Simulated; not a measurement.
# HfB4: one candidate of a structure search, part 2 of 2

Where does this trial cell of HfB4 go when cell and atoms are let free?

DFT PBE, scalar-relativistic, plane waves, PAW. The steps go on from the part before.

## Step 4: Relaxation on the finer mesh

The end of the coarse run is made exact in the group found at a tolerance of 0.06 Å and reduced to its primitive cell.

The input, input.yaml:

```yaml
crystal:
  lattice:
    - [2.2037667289, 1.2723453142, 3.1772169322]
    - [-2.2037667289, 1.2723453142, 3.1772169322]
    - [0.0, -2.5446906284, 3.1772169322]
  atoms:
    - { symbol: Hf, position: [0.0, 0.0, 0.0] }
    - { symbol: B, position: [0.7485800603, 0.7485800603, 0.7485800603] }
    - { symbol: B, position: [0.2514199397, 0.2514199397, 0.2514199397] }
    - { symbol: B, position: [0.5826665155, 0.5826665155, 0.5826665155] }
    - { symbol: B, position: [0.4173334845, 0.4173334845, 0.4173334845] }
basis:
  ecutwfc: 420
kpoints:
  mp_grid: { grid: [12, 12, 12] }
hamiltonian:
  xc: pbe
scf:
  occupations: { method: gaussian, width: 0.1 }
output:
  forces: true
  stress: true
  eigenvalues: true
relax:
  adjacent_minimum: "off"
  f_tol: 0.01
  max_steps: 80
  cell: { stress_tol: 0.05 }
```

Started as:

```bash
$ dft run input.yaml --threads 1 --pin off --max-ram 2560MiB --backend cpu --events-out ev --progress --plain --runs-dir out
```

Log:

```text
Warning: RAYON_NUM_THREADS=1 ignored (pool sized by the plan → 1); use --threads N
Engine: dft, aarch64-unknown-linux-gnu
Pseudopotentials: kind: paw
Pseudopotential: Hf, paw, valence charge 26, recommended cutoff 420 eV (normal), Hf.paw
Pseudopotential: B, paw, valence charge 3, recommended cutoff 420 eV (normal), B.paw
Functional definition: PBE
  parameter kappa = 0.804
  parameter beta = 0.06672455060314922
  exchange = pbe_x(kappa = kappa, mu = beta*pi^2/3)
  correlation = pbe_c(beta = beta)
Crystal: 5 atoms, lattice volume = 53.453 Å³
Basis set: ecut = 420 eV, 1061 PW (Γ), exchange–correlation on 60×60×60 points (8 copies of the dense FFT grid, shifted against one another)
Bands: 24, of which v1, the nominal top of the filled ones, is band 19 counted from 1 (18 counted from 0)
Symmetry: 12 space group operations
Space group: R-3m (ITA 166), of the structure as read, at distance tolerance 3.8e-5 Å
k-points: 189 of 1728
Non-local potential: Hf, projectors of the file, l = 0: 3, l = 1: 2, l = 2: 2, l = 3: 3
Non-local potential: B, projectors of the file, l = 0: 2, l = 1: 2, l = 2: 1
PAW form: soft (Blöchl's): semilocal exchange-correlation on the pseudo side does not see the compensation charge
PAW one-centre angular grid: Hf, 590 points (default); XC on 64 Gauss nodes
PAW one-centre angular grid: B, 110 points (default); XC on 64 Gauss nodes
Initial density: superposition of atomic densities (neutral atoms: chi_scale 0, normalization atom), corrected by the library's trained network
Initial wavefunctions: pseudopotential atomic-orbital guess
Functional: x = pbe(κ = 0.804, μ = 0.2195149727645171), c = pbe(β = 0.06672455060314922)
SCF iter   1: F=—  HF=-16341.386223 eV  |F-HF|=—  |Δ(HF+E_count)|=         —  Δρ=6.09e-3  dr2=1.80e-2  ethr=1.77e-3  ⟨swp⟩=4.3  Hψ=16274  notcnv=0
preconditioner: auto → Kerker (q_TF=auto, 2.577 Å⁻¹)  [metal: Δε(μ)=0.012 eV  Ē_g=10.662 eV  σ=0.100 eV  W_gap=0.07  n_scr=14 (ndim 8)  ℏωp=27.8 eV  f_vac=0.000  D(μ)=2.84/eV (n_scr^D=20)]
SCF iter   2: F=—  HF=-16341.384499 eV  |F-HF|=—  |Δ(HF+E_count)|=   1.72e-3  Δρ=3.62e-3  dr2=5.88e-3  ethr=4.75e-5  ⟨swp⟩=1.9  Hψ=6528  notcnv=0
SCF iter   3: F=—  HF=-16341.383797 eV  |F-HF|=—  |Δ(HF+E_count)|=   7.02e-4  Δρ=4.91e-4  dr2=9.21e-5  ethr=1.55e-5  ⟨swp⟩=2.0  Hψ=6049  notcnv=0
SCF iter   4: F=—  HF=-16341.383816 eV  |F-HF|=—  |Δ(HF+E_count)|=   1.97e-5  Δρ=1.17e-4  dr2=3.79e-6  ethr=2.42e-7  ⟨swp⟩=2.0  Hψ=8036  notcnv=0
SCF iter   5: F=—  HF=-16341.383818 eV  |F-HF|=—  |Δ(HF+E_count)|=   1.57e-6  Δρ=1.67e-5  dr2=1.27e-7  ethr=9.98e-9  ⟨swp⟩=2.0  Hψ=7302  notcnv=0
SCF iter   6: F=—  HF=-16341.383818 eV  |F-HF|=—  |Δ(HF+E_count)|=   2.06e-8  Δρ=1.27e-5  dr2=8.97e-8  ethr=2.63e-10  ⟨swp⟩=7.0  Hψ=20492  notcnv=0
SCF iter   7: F=-16341.383818 eV  HF=-16341.383818 eV  |F-HF|=4.11e-10  |Δ(HF+E_count)|=   2.20e-7  Δρ=4.25e-6  dr2=6.82e-9  ethr=2.36e-10  ⟨swp⟩=4.3  Hψ=16059  notcnv=0
SCF 1 converged in 7 iterations: F = -16341.383818 eV  dr2 = 6.82e-9
relax step   1: F+E_penalty+E_count = -16341.38381781 eV  Δ(F+E_penalty+E_count) = +0.000e0 eV  max|allowed force component| = 1.315e-1 eV/Å  Δτ_max = 0.0000 Å  P = +0.416 GPa  Ω = 53.453 Å³  (7 SCF iters, dr2 threshold 1.00e-7 eV, accepted)
Crystal: 5 atoms, lattice volume = 53.915 Å³
Basis set: ecut = 420 eV, 1073 PW (Γ), exchange–correlation on 60×60×60 points (8 copies of the dense FFT grid, shifted against one another)
Initial density: handed on by an earlier stage of this run
Initial wavefunctions: those handed on with the density
iter 1 solved again at ethr=4.69e-6 eV; its pass at ethr=3.10e-3 eV (dr2=1.78e-3 eV) is discarded
SCF iter   1: F=—  HF=-16341.385433 eV  |F-HF|=—  |Δ(HF+E_count)|=         —  Δρ=1.51e-3  dr2=1.84e-3  ethr=4.69e-6  ⟨swp⟩=2.2  Hψ=24613  notcnv=0
preconditioner: auto → Kerker (q_TF=auto, 2.574 Å⁻¹)  [metal: Δε(μ)=0.004 eV  Ē_g=10.641 eV  σ=0.100 eV  W_gap=0.02  n_scr=14 (ndim 8)  ℏωp=27.7 eV  f_vac=0.000  D(μ)=2.90/eV (n_scr^D=26)]
SCF iter   2: F=—  HF=-16341.385061 eV  |F-HF|=—  |Δ(HF+E_count)|=   3.72e-4  Δρ=8.11e-4  dr2=5.24e-4  ethr=4.69e-6  ⟨swp⟩=1.1  Hψ=4547  notcnv=0
SCF iter   3: F=—  HF=-16341.384901 eV  |F-HF|=—  |Δ(HF+E_count)|=   1.60e-4  Δρ=1.64e-4  dr2=2.23e-5  ethr=1.38e-6  ⟨swp⟩=3.0  Hψ=7837  notcnv=0
SCF iter   4: F=—  HF=-16341.384881 eV  |F-HF|=—  |Δ(HF+E_count)|=   2.03e-5  Δρ=8.95e-5  dr2=4.86e-6  ethr=5.88e-8  ⟨swp⟩=2.0  Hψ=8145  notcnv=0
SCF iter   5: F=—  HF=-16341.384879 eV  |F-HF|=—  |Δ(HF+E_count)|=   2.38e-6  Δρ=4.02e-5  dr2=7.00e-7  ethr=1.28e-8  ⟨swp⟩=2.0  Hψ=7541  notcnv=0
SCF iter   6: F=-16341.384879 eV  HF=-16341.384879 eV  |F-HF|=6.20e-9  |Δ(HF+E_count)|=   6.89e-8  Δρ=6.38e-6  dr2=2.14e-8  ethr=1.32e-9  ⟨swp⟩=5.0  Hψ=17856  notcnv=0
SCF 2 converged in 6 iterations: F = -16341.384879 eV  dr2 = 2.14e-8
relax step   2: F+E_penalty+E_count = -16341.38487872 eV  Δ(F+E_penalty+E_count) = -1.061e-3 eV  max|allowed force component| = 2.829e-2 eV/Å  Δτ_max = 0.0041 Å  P = -0.310 GPa  Ω = 53.915 Å³  energy of the carried Pulay correction = -5.309e-4 eV  (6 SCF iters, dr2 threshold 5.00e-7 eV, accepted)
Crystal: 5 atoms, lattice volume = 53.764 Å³
iter 1 solved again at ethr=1.67e-7 eV; its pass at ethr=3.10e-3 eV (dr2=6.34e-5 eV) is discarded
SCF iter   1: F=—  HF=-16341.385282 eV  |F-HF|=—  |Δ(HF+E_count)|=         —  Δρ=2.80e-4  dr2=6.24e-5  ethr=1.67e-7  ⟨swp⟩=2.1  Hψ=24195  notcnv=0
preconditioner: auto → Kerker (q_TF=auto, 2.575 Å⁻¹)  [metal: Δε(μ)=0.010 eV  Ē_g=10.639 eV  σ=0.100 eV  W_gap=0.06  n_scr=14 (ndim 8)  ℏωp=27.7 eV  f_vac=0.000  D(μ)=2.88/eV (n_scr^D=26)]
SCF iter   2: F=—  HF=-16341.385264 eV  |F-HF|=—  |Δ(HF+E_count)|=   1.84e-5  Δρ=1.45e-4  dr2=1.58e-5  ethr=1.64e-7  ⟨swp⟩=1.3  Hψ=4587  notcnv=0
SCF iter   3: F=—  HF=-16341.385260 eV  |F-HF|=—  |Δ(HF+E_count)|=   4.03e-6  Δρ=3.62e-5  dr2=9.13e-7  ethr=4.16e-8  ⟨swp⟩=2.0  Hψ=7073  notcnv=0
SCF iter   4: F=-16341.385259 eV  HF=-16341.385259 eV  |F-HF|=1.92e-7  |Δ(HF+E_count)|=   6.53e-7  Δρ=1.91e-5  dr2=2.32e-7  ethr=1.02e-9  ⟨swp⟩=5.2  Hψ=19878  notcnv=0
SCF 3 converged in 4 iterations: F = -16341.385259 eV  dr2 = 2.32e-7
relax step   3: F+E_penalty+E_count = -16341.38525911 eV  Δ(F+E_penalty+E_count) = -3.804e-4 eV  max|allowed force component| = 2.483e-2 eV/Å  Δτ_max = 0.0002 Å  P = -0.024 GPa  Ω = 53.764 Å³  energy of the carried Pulay correction = -3.578e-4 eV  (4 SCF iters, dr2 threshold 3.89e-7 eV, accepted)
Crystal: 5 atoms, lattice volume = 53.752 Å³
iter 1 solved again at ethr=1.05e-8 eV; its pass at ethr=3.10e-3 eV (dr2=3.97e-6 eV) is discarded
SCF iter   1: F=—  HF=-16341.385288 eV  |F-HF|=—  |Δ(HF+E_count)|=         —  Δρ=7.23e-5  dr2=3.90e-6  ethr=1.05e-8  ⟨swp⟩=1.1  Hψ=20282  notcnv=0
preconditioner: auto → Kerker (q_TF=auto, 2.575 Å⁻¹)  [metal: Δε(μ)=0.009 eV  Ē_g=10.641 eV  σ=0.100 eV  W_gap=0.05  n_scr=14 (ndim 8)  ℏωp=27.7 eV  f_vac=0.000  D(μ)=2.87/eV (n_scr^D=26)]
SCF iter   2: F=—  HF=-16341.385282 eV  |F-HF|=—  |Δ(HF+E_count)|=   6.79e-6  Δρ=3.77e-5  dr2=9.17e-7  ethr=1.03e-8  ⟨swp⟩=2.1  Hψ=5332  notcnv=0
SCF iter   3: F=—  HF=-16341.385282 eV  |F-HF|=—  |Δ(HF+E_count)|=   1.99e-7  Δρ=1.00e-5  dr2=5.05e-8  ethr=2.41e-9  ⟨swp⟩=2.0  Hψ=7302  notcnv=0
SCF iter   4: F=-16341.385281 eV  HF=-16341.385281 eV  |F-HF|=6.63e-9  |Δ(HF+E_count)|=   4.39e-8  Δρ=5.25e-6  dr2=1.34e-8  ethr=1.01e-10  ⟨swp⟩=4.1  Hψ=15933  notcnv=0
SCF 4 converged in 4 iterations: F = -16341.385281 eV  dr2 = 1.34e-8
relax step   4: F+E_penalty+E_count = -16341.38528145 eV  Δ(F+E_penalty+E_count) = -2.234e-5 eV  max|allowed force component| = 1.200e-2 eV/Å  Δτ_max = 0.0002 Å  P = +0.003 GPa  Ω = 53.752 Å³  energy of the carried Pulay correction = -3.439e-4 eV  (4 SCF iters, dr2 threshold 3.85e-8 eV, accepted)
Crystal: 5 atoms, lattice volume = 53.753 Å³
iter 1 solved again at ethr=5.32e-9 eV; its pass at ethr=3.10e-3 eV (dr2=2.02e-6 eV) is discarded
SCF iter   1: F=—  HF=-16341.385289 eV  |F-HF|=—  |Δ(HF+E_count)|=         —  Δρ=5.48e-5  dr2=2.03e-6  ethr=5.32e-9  ⟨swp⟩=1.0  Hψ=20238  notcnv=0
preconditioner: auto → Kerker (q_TF=auto, 2.575 Å⁻¹)  [metal: Δε(μ)=0.009 eV  Ē_g=10.641 eV  σ=0.100 eV  W_gap=0.05  n_scr=14 (ndim 8)  ℏωp=27.7 eV  f_vac=0.000  D(μ)=2.87/eV (n_scr^D=20)]
SCF iter   2: F=—  HF=-16341.385282 eV  |F-HF|=—  |Δ(HF+E_count)|=   6.43e-6  Δρ=2.81e-5  dr2=4.87e-7  ethr=5.32e-9  ⟨swp⟩=1.8  Hψ=4856  notcnv=0
SCF iter   3: F=—  HF=-16341.385282 eV  |F-HF|=—  |Δ(HF+E_count)|=   1.53e-7  Δρ=3.90e-6  dr2=9.00e-9  ethr=2.37e-11  ⟨swp⟩=3.3  Hψ=18531  notcnv=0
SCF iter   4: F=-16341.385282 eV  HF=-16341.385282 eV  |F-HF|=7.61e-9  |Δ(HF+E_count)|=   1.95e-9  Δρ=1.90e-6  dr2=1.76e-9  ethr=2.37e-11  ⟨swp⟩=4.0  Hψ=15805  notcnv=0
SCF 5 converged in 4 iterations: F = -16341.385282 eV  dr2 = 1.76e-9
relax step   5: F+E_penalty+E_count = -16341.38528218 eV  Δ(F+E_penalty+E_count) = -7.213e-7 eV  max|allowed force component| = 3.254e-4 eV/Å  Δτ_max = 0.0002 Å  P = -0.000 GPa  Ω = 53.753 Å³  energy of the carried Pulay correction = -3.454e-4 eV  (4 SCF iters, dr2 threshold 9.00e-9 eV, accepted)
Initial wavefunctions: pseudopotential atomic-orbital guess (no wavefunctions were taken with the density)
iter 1 solved again at ethr=1.78e-8 eV; its pass at ethr=3.10e-3 eV (dr2=6.77e-6 eV) is discarded
SCF iter   1: F=—  HF=-16341.385608 eV  |F-HF|=—  |Δ(HF+E_count)|=         —  Δρ=1.62e-5  dr2=1.53e-8  ethr=1.78e-8  ⟨swp⟩=3.6  Hψ=28736  notcnv=0
SCF iter   2: F=—  HF=-16341.385602 eV  |F-HF|=—  |Δ(HF+E_count)|=   5.83e-6  Δρ=9.01e-6  dr2=6.43e-9  ethr=4.03e-11  ⟨swp⟩=2.1  Hψ=8184  notcnv=0
SCF iter   3: F=—  HF=-16341.385602 eV  |F-HF|=—  |Δ(HF+E_count)|=   3.56e-8  Δρ=3.62e-6  dr2=8.78e-10  ethr=1.69e-11  ⟨swp⟩=2.0  Hψ=7388  notcnv=0
SCF iter   4: F=-16341.385602 eV  HF=-16341.385602 eV  |F-HF|=2.91e-11  |Δ(HF+E_count)|=   6.36e-9  Δρ=2.91e-7  dr2=1.75e-11  ethr=1.00e-12  ⟨swp⟩=4.3  Hψ=22721  notcnv=0
SCF 6 converged in 4 iterations: F = -16341.385602 eV  dr2 = 1.75e-11
relax step   6: F+E_penalty+E_count = -16341.38560227 eV  Δ(F+E_penalty+E_count) = -3.201e-4 eV  max|allowed force component| = 3.508e-4 eV/Å  Δτ_max = 0.0000 Å  P = +0.004 GPa  Ω = 53.753 Å³  stress off target by 9.79e-3 GPa  SCF on the basis re-selected at this cell (its energy is not comparable with the rows above)  (4 SCF iters)
basis re-selected at this cell: Δ(F+E_penalty+E_count) = -3.201e-4 eV, ΔP = +0.005 GPa vs the last step (what re-selecting the basis moved, of the pressure what is left beyond the Pulay correction that the steps carried, after the strain that the cell walked since its last selection, with what the two solves' SCF thresholds leave and, on support functions, any second-order correction that the steps lacked; it is no measure of the basis error at this ecutwfc). This SCF's stress stands 9.79e-3 GPa from its target on what of the cell is left free (relax.cell.stress_tol is 5.00e-2 GPa) and its largest allowed force component is 3.51e-4 eV/Å (relax.f_tol is 1.00e-2 eV/Å): within both
SCF converged after 4 iterations
Free energy (F): -16341.385602 eV
Harris-Foulkes:  -16341.385602 eV  (|F-HF|=2.91e-11)
Internal energy: -16341.371236 eV  (E = F + TS)
E sigma→0 (E₀):  -16341.378419 eV
Entropy (-TS):   -0.014367 eV (-2.873 meV/atom)
Fermi energy:    13.002577 eV
--- Per-component energies (eV) ---
  E_band       = -51.085653
  E_kinetic    = 604.817361
  E_local      = -6378.114169  (includes V_loc(G=0)·N_el)
  E_nonlocal   = -1192.469615
  E_hartree    = 2957.150523
  E_xc         = -424.462327
  E_vxc        = -413.349334  (∫ρ·V_xc dr)
  E_paw        = -7241.316627  (= ΣΔE_a)
  E_vpaw       = 1413.729222  (= ΣTr[D̂ρ^β])
  E_aug_tail   = -0.000011  (compensation charges beyond the density's cutoff)
  E_ewald      = -4666.976370
  E_smearing   = -0.014367  (= −TS)
  E_closure    = 0.000000  (closes the sum)
  Σ components = -16341.385602   (vs F -16341.385602, Δ=0.00e0)
--- Forces (eV/Å), atoms counted from 1 ---
  atom   1  Hf     0.00000000     0.00000000     0.00000000
  atom   2  B      0.00000000     0.00000000    -0.00033272
  atom   3  B     -0.00000000    -0.00000000     0.00033272
  atom   4  B      0.00000000     0.00000000     0.00035076
  atom   5  B      0.00000000    -0.00000000    -0.00035076
  max |Σ_I F_I| component: 1.08e-19 eV/Å
--- Stress (GPa, compression-positive) ---
        0.001799      -0.000000      -0.000000
       -0.000000       0.001799      -0.000000
       -0.000000      -0.000000       0.009788
  P = ⅓ Tr σ = 0.0045 GPa (0.045 kbar)
--- Band table (eV; the first three rows and the last of 189) ---
  k-point 0: bands = ["-48.7666", "-17.4685", "-17.4685", "-17.3601", "0.6577", "1.2166", "1.2371", "1.2371", "1.2436", "1.2677", "1.2772", "1.2772", "7.5730", "8.0636", "9.0827", "9.0827", "9.6831", "12.3431", "12.3431", "12.8763", "13.3320", "13.3320", "15.9397", "15.9397"]
  k-point 1: bands = ["-48.7666", "-17.4715", "-17.4688", "-17.3615", "0.7366", "1.2174", "1.2370", "1.2375", "1.2432", "1.2681", "1.2770", "1.2771", "7.1870", "8.0561", "9.1476", "9.3569", "9.6007", "12.0058", "12.4871", "12.6723", "13.6102", "13.8353", "15.6744", "16.0118"]
  k-point 2: bands = ["-48.7664", "-17.4796", "-17.4695", "-17.3650", "0.9680", "1.2200", "1.2367", "1.2386", "1.2421", "1.2694", "1.2768", "1.2776", "6.4618", "8.0301", "9.0779", "9.3347", "10.1500", "11.4771", "12.4104", "12.9608", "13.8532", "14.5329", "15.4961", "16.3367"]
  k-point 188: bands = ["-48.7650", "-17.4831", "-17.4831", "-17.4298", "1.2116", "1.2399", "1.2399", "1.2443", "1.2731", "1.2731", "1.2817", "2.6521", "4.4719", "7.2368", "7.9674", "7.9674", "11.6265", "12.1389", "12.9258", "12.9258", "15.1971", "15.1971", "18.4062", "18.4062"]
--- Relaxed structure (5 steps of the walk, 5 accepted, 1 SCFs on fresh bases) ---
  F+E_penalty+E_count = -16341.38560227 eV   max|allowed force component| = 3.508e-4 eV/Å   (the final SCF, on the basis selected at the relaxed cell)
  cell:  # Å, volume = 53.7530 Å³
    - [2.2122051715833337, 1.2772172513163202, 3.1707444510616547]
    - [-2.2122051715833337, 1.2772172513163202, 3.1707444510616547]
    - [2.1069810526494118e-19, -2.55443450263264, 3.1707444510616547]
  atoms:
    - { symbol: Hf, position: [5.687378795245882e-22, 5.687378795246967e-22, 5.687378795245978e-22] }
    - { symbol: B, position: [0.7489878347316179, 0.7489878347316179, 0.748987834731618] }
    - { symbol: B, position: [0.25101216526838205, 0.25101216526838205, 0.25101216526838205] }
    - { symbol: B, position: [0.5826270101155439, 0.5826270101155439, 0.582627010115544] }
    - { symbol: B, position: [0.4173729898844559, 0.4173729898844559, 0.41737298988445604] }
```

It took 78 s on 1 thread of Arm Neoverse V1, shared host; peak memory 0.49 GiB.

Relaxation path:

```csv
step,E - E(step 1) (eV/cell),largest force component (eV/Å),pressure (GPa),volume (Å³)
1,0.0000,0.1315,0.42,53.45
2,-0.0011,0.0283,-0.31,53.92
3,-0.0014,0.0248,-0.02,53.76
4,-0.0015,0.0120,0.00,53.75
5,-0.0015,0.0003,0.00,53.75
6,-0.0018,0.0004,0.00,53.75
```

Step 1 is the start. Step 6 repeats the geometry before it on a plane-wave basis chosen anew for that cell, so its energy need not be comparable with the rows above.

Lengths and angles in the start's conventional setting:

|  | before | after | change |
| --- | --- | --- | --- |
| a (Å) | 4.408 | 4.424 | +0.4 % |
| b (Å) | 4.408 | 4.424 | +0.4 % |
| c (Å) | 9.532 | 9.512 | -0.2 % |
| volume (Å³/atom) | 10.69 | 10.75 | +0.6 % |
| shortest distance (Å) | 1.576 | 1.572 | -0.3 % |
| space group (0.01 Å) | R-3m | R-3m | same |

The run keeps the 12 symmetry operations of the start, so it could not have lowered the symmetry.

## Step 5: Results

What follows sums up all 2 parts. Changes of volume or cell count from the first structure of part 1.

| quantity | value |
| --- | --- |
| symmetry at the end (tolerance 0.05 Å) | space group R-3m (No. 166) |
| conventional cell | a = 4.424 Å, b = 4.424 Å, c = 9.512 Å, α = 90.00°, β = 90.00°, γ = 120.00° |
| volume | 10.75 Å³/atom |
| energy over the elements | +0.73 eV/atom |
| gap on the mesh | none (metal) |

The space group R-3m (No. 166) is kept, and the volume per atom grows by 16.9 % from the first guess. The formation energy is positive, so the separate elements lie lower. No finished test with a distortion of lower symmetry is shown, so the end may be a saddle point. Spin-orbit coupling is left out for Hf.
